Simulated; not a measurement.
# Bh⁺ in [Rn] 5f14 6d3.75 7s2 7p0.25: an all-electron calculation

Aim: the levels, the sizes of the orbitals and the parts of the energy of the bohrium ion Bh+.

Program: a radial shooting solver on a logarithmic mesh, Libxc functionals. Level of theory: scalar-relativistic Kohn-Sham, BP86, spin-unpolarised, spherical densities, point nucleus. These are calculated values, not measurements, unless marked.

## (1) What is computed

| Property | Result |
| --- | --- |
| element | bohrium (Z = 107) |
| charge | +1 |
| electrons | 106 |
| configuration | [Rn] 5f14 6d3.75 7s2 7p0.25 |

In the logs a row gives level, spin channel, occupation and eigenvalue; Etot, Ekin, Encl (electron-nucleus), Eh (Hartree) and Exc are energies, all in hartree; err is the last residual, it the number of iterations.

## (2) The calculation

Settings of this run:

```text
Z 107
configuration [Rn] 5f14 6d3.75 7s2 7p0.25
relativity scalar-relativistic
functional b88,p86
spin unpolarised
nucleus point
c 137.035999084
```

On the command line:

```
$ python run_ks.py task.json out
```

This one command runs every case of the session in turn.

The log of the run:

```text
1s      1   2.0000       -6277.56685336
2s      1   2.0000       -1250.18046072
2p      1   6.0000        -963.53555943
3s      1   2.0000        -330.65258348
3p      1   6.0000        -253.75682121
3d      1  10.0000        -203.52229864
4s      1   2.0000         -92.03974651
4p      1   6.0000         -67.16589078
4d      1  10.0000         -48.02594877
4f      1  14.0000         -29.57837056
5s      1   2.0000         -22.87354307
5p      1   6.0000         -14.73957125
5d      1  10.0000          -7.94442779
5f      1  14.0000          -1.71992729
6s      1   2.0000          -4.00570305
6p      1   6.0000          -1.99088017
6d      1   3.7500          -0.50701818
7s      1   2.0000          -0.57737519
7p      1   0.2500          -0.27372350
Etot -41572.41023236926
Ekin 53661.069711743294
Encl -109571.6977832444
Eh 14967.83460318422
Exc -629.6167640523724
err 1.8338562624337056e-08
it 15
```

It took 0.22 s on 1 thread of Arm Neoverse V2, shared host; peak memory 0.24 GiB.

Residual by iteration: 2.2e+01, 1.2e+01, 2.1e+00, 1.7e-01, 2.0e-01, 5.2e-03, 3.0e-04, 7.4e-04, 2.4e-04, 5.7e-05, 1.6e-05, 3.1e-07, 3.6e-08, 1.8e-08, 1.8e-08.

## (3) Orbitals and density

Sizes of the orbitals, from the radial functions (bohr):

| level | occupation | energy (eV) | <r> | outermost maximum (interpolated) | 90 % within | nodes |
| --- | --- | --- | --- | --- | --- | --- |
| 1s | 2 | -170821 | 0.01062 | 0.00588 | 0.0201 | 0 |
| 2s | 2 | -34019 | 0.04462 | 0.0373 | 0.0704 | 1 |
| 2p | 6 | -26219 | 0.04412 | 0.0339 | 0.0725 | 0 |
| 3s | 2 | -8997.5 | 0.1161 | 0.107 | 0.171 | 2 |
| 3p | 6 | -6905.1 | 0.1247 | 0.115 | 0.187 | 1 |
| 3d | 10 | -5538.1 | 0.1146 | 0.0947 | 0.177 | 0 |
| 4s | 2 | -2504.5 | 0.2482 | 0.238 | 0.355 | 3 |
| 4p | 6 | -1827.7 | 0.2757 | 0.263 | 0.397 | 2 |
| 4d | 10 | -1306.9 | 0.2847 | 0.266 | 0.419 | 1 |
| 4f | 14 | -804.87 | 0.2720 | 0.225 | 0.415 | 0 |
| 5s | 2 | -622.42 | 0.4951 | 0.478 | 0.696 | 4 |
| 5p | 6 | -401.08 | 0.5696 | 0.543 | 0.807 | 3 |
| 5d | 10 | -216.18 | 0.6491 | 0.600 | 0.938 | 2 |
| 6s | 2 | -109.00 | 1.048 | 0.972 | 1.48 | 5 |
| 6p | 6 | -54.175 | 1.324 | 1.19 | 1.90 | 4 |
| 5f | 14 | -46.802 | 0.8294 | 0.686 | 1.27 | 1 |
| 7s | 2 | -15.711 | 2.659 | 2.34 | 3.83 | 6 |
| 6d | 3.75 | -13.797 | 2.030 | 1.63 | 3.09 | 3 |
| 7p | 0.25 | -7.448 | 3.784 | 3.27 | 5.51 | 5 |

Radial density 4πr²ρ:

| r (bohr) | 4πr²ρ (e/bohr) |
| --- | --- |
| 0.000469 | 23.37 |
| 0.000765 | 40.19 |
| 0.00124 | 65.77 |
| 0.00201 | 101.5 |
| 0.00325 | 139.8 |
| 0.00530 | 164.0 |
| 0.00856 | 155.4 |
| 0.0140 | 139.8 |
| 0.0225 | 183.4 |
| 0.0367 | 218.3 |
| 0.0594 | 174.5 |
| 0.0967 | 218.7 |
| 0.156 | 147.4 |
| 0.255 | 160.5 |
| 0.411 | 66.00 |
| 0.670 | 55.79 |
| 1.08 | 22.31 |
| 1.76 | 6.605 |
| 2.85 | 1.821 |
| 4.64 | 0.1937 |

Electron localisation function: r (bohr), ELF and a bar.

```
 0.000469  1.00 ##############################
 0.000765  1.00 ##############################
  0.00124  1.00 ##############################
  0.00201  1.00 ##############################
  0.00325  1.00 ##############################
  0.00530  0.97 #############################
  0.00856  0.76 #######################
   0.0140  0.34 ##########
   0.0225  0.58 #################
   0.0367  0.73 ######################
   0.0594  0.35 ##########
   0.0967  0.69 #####################
    0.156  0.33 ##########
    0.255  0.71 #####################
    0.411  0.30 #########
    0.670  0.61 ##################
     1.08  0.48 ##############
     1.76  0.37 ###########
     2.85  0.39 ############
     4.64  0.10 ###
```

Radial Coulomb (F) and exchange (G) integrals, eV:

| integral | shells | value |
| --- | --- | --- |
| F0 | 7p, 7p | 6.488 |
| F2 | 7p, 7p | 3.556 |
| F0 | 7p, 6d | 7.799 |
| F2 | 7p, 6d | 2.886 |
| G1 | 7p, 6d | 1.690 |
| G3 | 7p, 6d | 1.270 |
| F0 | 7p, 7s | 7.412 |
| G1 | 7p, 7s | 3.817 |
| F0 | 7p, 5f | 8.432 |
| F2 | 7p, 5f | 1.133 |

X-ray form factor f at sin θ/λ (1/Å): 0.05: 104.68, 0.15: 96.60, 0.25: 86.68, 0.4: 73.19, 0.6: 59.17, 1: 42.22, 1.5: 30.78.

## (4) Summary of results

```
                        quantity                value
                    total energy  -41572.4102 hartree
exchange-correlation share of it               1.51 %
                            −T/E               1.2908
          highest occupied level        7p, -7.448 eV
    most extended occupied level  7p, <r> = 3.78 bohr
 radius at density 0.001 e/bohr³            4.46 bohr
    maxima of the radial density                    5
```

**Reading.** The radial density shows 5 maxima for 7 occupied principal shells; where shells overlap, one shows as a shoulder or not at all. −T/E is 1.291: with relativity the kinetic term as defined here no longer equals −E. This is not the tabulated ground configuration, so its levels and sizes aren't those of the ground state, and no measured value stands beside it.
